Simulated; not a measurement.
# GdB (rocksalt): the equilibrium volume, part 3 of 4

At what volume is GdB (rocksalt) free of pressure? The start comes from a prototype table, not from a measured structure.

DFT PBE+U (U_eff = 6 eV on Gd 4f), scalar-relativistic, plane waves, PAW. The steps go on from the part before.

### 5 Stepping to 19.956 Å³/atom

Input file input.yaml:

```yaml
crystal:
  lattice:
    - [0.0, 2.7124241022, 2.7124241022]
    - [2.7124241022, 0.0, 2.7124241022]
    - [2.7124241022, 2.7124241022, 0.0]
  atoms:
    - { symbol: Gd, position: [0.5, 0.5, 0.5], spin: 7.87 }
    - { symbol: B, position: [0.0, 0.0, 0.0] }
basis:
  ecutwfc: 420
  ecutrho_ratio: 4
kpoints:
  mp_grid: { grid: [10, 10, 10] }
hamiltonian:
  xc: pbe
  hubbard:
    sites:
      - { species: Gd, l: f, u_eff: 6.0, starting_ns: start.occupation_matrices }
    ns_hold: { iters: 6 }
scf:
  occupations: { method: gaussian, width: 0.05 }
  lower_state_search: "off"
output:
  forces: true
  stress: true
  eigenvalues: true
  populations: true
  hubbard: { sites: [{ species: Gd, l: f }] }
magnetization:
  spin_polarized: true
```

start.occupation_matrices holds the open shells' occupation matrices from the neighbouring geometry.

Command:

```sh
$ dft run input.yaml --threads 2 --pin off --max-ram 2662MiB --backend cpu --events-out ev --progress --plain --runs-dir out
```

What it wrote:

```text
Warning: RAYON_NUM_THREADS=2 ignored (pool sized by the plan → 2); use --threads N
Gd: projections on atomic orbitals take those of the free atom [Kr 4d10] 4f7 5s2 5p6 5d1 6s2, of charge +0.00 (hamiltonian.pseudopotentials.projection_atoms); the dataset's partial waves leave at most 2.5e-4 of an orbital's norm unspanned inside its sphere
B: projections on atomic orbitals take those of the free atom [He] 2s2 2p1, of charge +0.00 (hamiltonian.pseudopotentials.projection_atoms); the dataset's partial waves leave at most 3.0e-9 of an orbital's norm unspanned inside its sphere
hamiltonian.hubbard.sites[].starting_ns: atoms 0 take their starting occupation matrices from start.occupation_matrices, whose run converged (SHA-256 )
Engine: dft, aarch64-unknown-linux-gnu
Pseudopotentials: kind: paw
Pseudopotential: Gd, paw, valence charge 18, recommended cutoff 420 eV (normal), Gd.paw
Pseudopotential: B, paw, valence charge 3, recommended cutoff 420 eV (normal), B.paw
Functional definition: PBE
  parameter kappa = 0.804
  parameter beta = 0.06672455060314922
  exchange = pbe_x(kappa = kappa, mu = beta*pi^2/3)
  correlation = pbe_c(beta = beta)
Crystal: 2 atoms, lattice volume = 39.912 Å³
Basis set: ecut = 420 eV, 749 PW (Γ), exchange–correlation on 54×54×54 points (8 copies of the dense FFT grid, shifted against one another)
Bands: 19, of which v1, the nominal top of the filled ones, is band 11 counted from 1 (10 counted from 0)
Symmetry: 48 space group operations
Space group: Fm-3m (ITA 225), of the structure as read, at distance tolerance 3.4e-5 Å
Magnetic group: BNS 225.116 (UNI 1618), of the structure as read, at distance tolerance 3.4e-5 Å
k-points: 47 of 1000
Non-local potential: Gd, projectors of the file, l = 0: 3, l = 1: 2, l = 2: 2, l = 3: 3
Non-local potential: B, projectors of the file, l = 0: 2, l = 1: 2, l = 2: 1
PAW form: soft (Blöchl's): semilocal exchange-correlation on the pseudo side does not see the compensation charge
PAW one-centre angular grid: Gd, 590 points (default); XC on 64 Gauss nodes
PAW one-centre angular grid: B, 110 points (default); XC on 64 Gauss nodes
Initial density: superposition of atomic densities (chi_scale 0.1, normalization cell, long waves kept (reshape's long-wave potential 0.00 eV rms))
Starting moments: Σ|m| = 7.87 μB on 1 of 2 sites
Initial wavefunctions: pseudopotential atomic-orbital guess
Functional: x = pbe(κ = 0.804, μ = 0.2195149727645171), c = pbe(β = 0.06672455060314922)
SCF iter   1: F=—  HF=-9484.988610 eV  |F-HF|=—  |Δ(HF+E_count)|=         —  Δρ=2.47e-1 (↑1.88e-1 ↓2.47e-1)  dr2=2.12e0  dr2_m=1.72e1  M=8.287 μB ∫|m|=8.287 μB  β_m=1.00  ethr=3.10e-3  ⟨swp⟩=5.9  Hψ=7613  notcnv=0
preconditioner: auto → Kerker (q_TF=auto, 2.451 Å⁻¹)  [metal: Δε(μ)=0.012 eV  Ē_g=13.466 eV  σ=0.050 eV  W_gap=0.13  n_scr=14 (ndim 8)  ℏωp=25.6 eV  f_vac=0.000  D(μ)=4.05/eV (n_scr^D=58)]
spin=Collinear: Kerker preconditioning applied to the charge; magnetization (m = ρ↑ − ρ↓) channel mixes plain (no charge-response kernel on spin).
SCF iter   2: F=—  HF=-9481.849746 eV  |F-HF|=—  |Δ(HF+E_count)|=    3.14e0  Δρ=3.81e-2 (↑1.62e-2 ↓3.81e-2)  dr2=8.54e-1  dr2_m=1.42e-1  M=8.218 μB ∫|m|=8.218 μB  β_m=1.00  ethr=3.10e-3  ⟨swp⟩=2.5  Hψ=4475  notcnv=0  defer=111
SCF iter   3: F=—  HF=-9484.191429 eV  |F-HF|=—  |Δ(HF+E_count)|=    2.34e0  Δρ=5.65e-3 (↑5.20e-3 ↓5.65e-3)  dr2=3.30e-2  dr2_m=1.50e-3  M=8.217 μB ∫|m|=8.217 μB  β_m=1.00  ethr=3.10e-3  ⟨swp⟩=2.6  Hψ=3770  notcnv=0  defer=112
SCF iter   4: F=—  HF=-9485.771020 eV  |F-HF|=—  |Δ(HF+E_count)|=    1.58e0  Δρ=3.64e-3 (↑3.55e-3 ↓3.64e-3)  dr2=9.54e-3  dr2_m=1.73e-3  M=8.201 μB ∫|m|=8.201 μB  β_m=0.30  ethr=1.57e-4  ⟨swp⟩=2.9  Hψ=4398  notcnv=0  defer=114
SCF iter   5: F=—  HF=-9486.568065 eV  |F-HF|=—  |Δ(HF+E_count)|=   7.97e-1  Δρ=3.56e-3 (↑3.56e-3 ↓3.00e-3)  dr2=1.87e-3  dr2_m=3.30e-3  M=8.175 μB ∫|m|=8.175 μB  β_m=0.30  ethr=4.54e-5  ⟨swp⟩=3.2  Hψ=4101  notcnv=0  defer=114
Mixer restart at iter 5: flushing history
spin-set hold released at iteration 5 (site moments contracting): the magnetisation degrees of freedom join the quasi-Newton model from the next iteration; the mixer history was flushed
SCF iter   6: F=—  HF=-9486.916463 eV  |F-HF|=—  |Δ(HF+E_count)|=   3.48e-1  Δρ=3.50e-3 (↑2.12e-3 ↓3.50e-3)  dr2=2.88e-3  dr2_m=2.00e-3  M=8.164 μB ∫|m|=8.164 μB  β_m=0.65  ethr=8.91e-6  ⟨swp⟩=2.4  Hψ=3485  notcnv=0  defer=114
SCF iter   7: F=—  HF=-9487.277387 eV  |F-HF|=—  |Δ(HF+E_count)|=   3.61e-1  Δρ=3.95e-3 (↑3.95e-3 ↓1.05e-3)  dr2=3.70e-3  dr2_m=2.04e-3  M=8.099 μB ∫|m|=8.099 μB  β_m=0.65  ethr=8.91e-6  ⟨swp⟩=3.2  Hψ=4422  notcnv=0  defer=116
Mixer restart at iter 7: flushing history
SCF iter   8: F=—  HF=-9487.271684 eV  |F-HF|=—  |Δ(HF+E_count)|=         —  Δρ=9.12e-4 (↑7.72e-4 ↓9.12e-4)  dr2=4.41e-5  dr2_m=2.50e-4  M=8.093 μB ∫|m|=8.093 μB  β_m=0.65  ethr=8.91e-6  ⟨swp⟩=2.6  Hψ=3760  notcnv=0  defer=114
SCF iter   9: F=—  HF=-9487.272060 eV  |F-HF|=—  |Δ(HF+E_count)|=   3.76e-4  Δρ=5.45e-4 (↑5.45e-4 ↓5.17e-4)  dr2=2.53e-5  dr2_m=9.81e-5  M=8.077 μB ∫|m|=8.077 μB  β_m=0.82  ethr=2.10e-7  ⟨swp⟩=2.0  Hψ=3223  notcnv=0  defer=114
SCF iter  10: F=—  HF=-9487.272348 eV  |F-HF|=—  |Δ(HF+E_count)|=   2.89e-4  Δρ=2.59e-4 (↑2.59e-4 ↓2.33e-4)  dr2=9.96e-6  dr2_m=2.00e-5  M=8.054 μB ∫|m|=8.054 μB  β_m=0.89  ethr=1.20e-7  ⟨swp⟩=2.4  Hψ=2707  notcnv=0  defer=114
SCF iter  11: F=—  HF=-9487.272411 eV  |F-HF|=—  |Δ(HF+E_count)|=   6.29e-5  Δρ=1.04e-4 (↑1.04e-4 ↓1.03e-4)  dr2=4.25e-6  dr2_m=3.27e-6  M=8.044 μB ∫|m|=8.044 μB  β_m=0.94  ethr=4.74e-8  ⟨swp⟩=2.2  Hψ=3076  notcnv=0  defer=114
SCF iter  12: F=—  HF=-9487.272419 eV  |F-HF|=—  |Δ(HF+E_count)|=   7.75e-6  Δρ=3.05e-5 (↑3.05e-5 ↓2.49e-5)  dr2=3.06e-7  dr2_m=2.32e-7  M=8.040 μB ∫|m|=8.040 μB  β_m=0.97  ethr=2.02e-8  ⟨swp⟩=2.2  Hψ=2668  notcnv=0  defer=114
iter 13 met the thresholds in force, and the SCF goes on: an eigenvalue changes by 0.78 meV, over its tolerance of 0.50 meV (output.eigenvalues, Limitations)
SCF iter  13: F=-9487.272420 eV  HF=-9487.272420 eV  |F-HF|=1.25e-8  |Δ(HF+E_count)|=   6.93e-7  Δρ=4.34e-6 (↑4.34e-6 ↓3.73e-6)  dr2=1.64e-8  dr2_m=1.26e-9  M=8.039 μB ∫|m|=8.039 μB  β_m=0.98  ethr=4.76e-10  ⟨swp⟩=9.9  Hψ=9021  notcnv=0
SCF iter  14: F=-9487.272420 eV  HF=-9487.272420 eV  |F-HF|=9.33e-10  |Δ(HF+E_count)|=  3.73e-10  Δρ=1.19e-6 (↑1.19e-6 ↓1.09e-6)  dr2=9.91e-10  dr2_m=2.39e-10  M=8.039 μB ∫|m|=8.039 μB  ethr=7.82e-11  ⟨swp⟩=2.4  Hψ=5705  notcnv=0
SCF 1 converged in 14 iterations: F = -9487.272420 eV  dr2 = 9.91e-10
SCF converged after 14 iterations
an eigenvalue changed by more than its tolerance at an iteration that met the thresholds in force, so the SCF went on 1 time: the last check found none over its tolerance
Magnetization: 8.0388 μB (14.5194 up, 6.4806 down)
Absolute magnetization: 8.0389 μB (∫|ρ↑−ρ↓|, with the PAW one-centre terms)
Spin contamination: 0.0049 ħ² per cell (⟨S²⟩ above its minimum at these occupations)
Per-site moments (μB) at R_I (Å): [(7.145255890506452, 1.1188749421575002), (0.3744610989151165, 1.1188749421575002)]
Free energy (F): -9487.272420 eV
Harris-Foulkes:  -9487.272420 eV  (|F-HF|=9.33e-10)
Internal energy: -9487.268713 eV  (E = F + TS)
E sigma→0 (E₀):  -9487.270566 eV
Entropy (-TS):   -0.003706 eV (-1.853 meV/atom)
Fermi energy:    10.963031 eV
--- Per-component energies (eV) ---
  E_band       = -42.293445
  E_kinetic    = 447.911560
  E_local      = -2146.310219  (includes V_loc(G=0)·N_el)
  E_nonlocal   = 297.083130
  E_hartree    = 886.694964
  E_xc         = -264.974746
  E_vxc        = -290.422069  (∫ρ·V_xc dr)
  E_hubbard    = 0.056587  (on-site DFT+U / exact-exchange correction)
  E_vhub       = -20.895790  (the Hubbard potential's part of the band-sum identity)
  E_paw        = -6525.226504  (= ΣΔE_a)
  E_vpaw       = -103.050447  (= ΣTr[D̂ρ^β])
  E_aug_tail   = -0.000002  (compensation charges beyond the density's cutoff)
  E_ewald      = -2182.503484
  E_smearing   = -0.003706  (= −TS)
  E_closure    = 0.000000  (closes the sum)
  Σ components = -9487.272420   (vs F -9487.272420, Δ=0.00e0)
--- Specified on-site occupations, and those of the state reported ---
  electrons in the specified blocks: 7.0029 specified, 7.0030 found
  site 0 (l=f) ↑: largest change of an orbital's occupation 0.0002; electrons 6.9909 specified, 6.9920 found; spectral distance 0.0005
  site 0 (l=f) ↓: largest change of an orbital's occupation 0.0002; electrons 0.0120 specified, 0.0109 found; spectral distance 0.0005
--- Forces (eV/Å), atoms counted from 1 ---
  atom   1  Gd     0.00000000    -0.00000000     0.00000000
  atom   2  B     -0.00000000    -0.00000000     0.00000000
  max |Σ_I F_I| component: 7.90e-29 eV/Å
--- Stress (GPa, compression-positive) ---
       -0.171716      -0.000000       0.000000
       -0.000000      -0.171716       0.000000
        0.000000       0.000000      -0.171716
  P = ⅓ Tr σ = -0.1717 GPa (-1.717 kbar)
--- Band table (eV; the first three rows and the last of 94) ---
  k-point 0 ↑: bands = ["-33.3629", "-10.5718", "-10.5718", "-10.5718", "3.2706", "3.8798", "3.8861", "3.8861", "3.8861", "3.9929", "3.9929", "3.9929", "12.9195", "12.9195", "12.9195", "13.2856", "13.2856", "13.2856", "14.2883"]
  k-point 1 ↑: bands = ["-33.3601", "-10.6167", "-10.5763", "-10.5763", "3.4397", "3.8854", "3.8933", "3.8933", "3.8999", "3.9856", "3.9856", "3.9932", "11.9600", "12.2696", "12.2696", "13.2809", "13.2809", "13.8306", "15.3275"]
  k-point 2 ↑: bands = ["-33.3529", "-10.7320", "-10.5880", "-10.5880", "3.7442", "3.9013", "3.9121", "3.9121", "3.9677", "3.9677", "3.9940", "4.1114", "10.6661", "11.2828", "11.2828", "13.7989", "13.7989", "14.2357", "16.9040"]
  k-point 46 ↓: bands = ["-30.1276", "-8.5518", "-8.4577", "-8.3603", "6.0213", "10.8172", "10.8889", "10.9332", "14.3537", "15.0021", "15.2348", "15.2499", "15.2883", "15.3128", "15.3879", "15.9858", "16.8394", "18.2216", "18.2967"]
Occupation matrices written to <dir>
--- Löwdin populations: 2 sites ---
  site symbol       q [e]    m [muB]
     0     Gd     17.4600     7.5594
     1      B      3.5185     0.4756
  spilling = 0.001021 (of n_electrons = 21.000000)
--- Occupation matrices: 1 shell (run DFT+U table (all-electron-ortho-atomic); ε = 1.04e-5) ---
  Gd0 f_4F: site group Oh (m-3m)
  Gd0 f_4F up     Tr n = 6.9920  λ = 0.998 0.998 0.998 0.999 0.999 0.999 1.000  [3× z3 0.33 (T1u 1.00) T1u(1.00) | 3× z(x2-y2) 0.33 (T2u 1.00) T2u(1.00) | xyz 1.00 (A2u 1.00) A2u(1.00)]
  Gd0 f_4F dn     Tr n = 0.0109  λ = 0.000 0.001 0.001 0.001 0.003 0.003 0.003  [xyz 1.00 (A2u 1.00) A2u(1.00) | 3× z(x2-y2) 0.33 (T2u 1.00) T2u(1.00) | 3× z3 0.33 (T1u 1.00) T1u(1.00)]
  specified occupation → Gd0 f_4F up: matrix, ‖Δ‖_F = 0.0005, Tr Δ = -0.0011, displaced = 0.0006, d_λ = 0.0005; orbital distance = 0.0000
  specified occupation → Gd0 f_4F dn: matrix, ‖Δ‖_F = 0.0005, Tr Δ = +0.0010, displaced = 0.0005, d_λ = 0.0005; orbital distance = 0.0000
  Tr n, λ and their labels are of the run-group-symmetrised matrices; stabiliser: 48 of 96 elements of G0×{1,Θ} (closed), max defect 4.3e-15 at τ = 2.2e-6
```

Wall time 4.3 s (2 threads of Arm Neoverse V2, shared host); peak memory 0.38 GiB.

Result: volume 19.956 Å³/atom, pressure -0.17 GPa, a metal on this mesh, spin moments in the atoms' spheres Gd 7.15; B 0.37 μB.

[end of part 3 of 4]
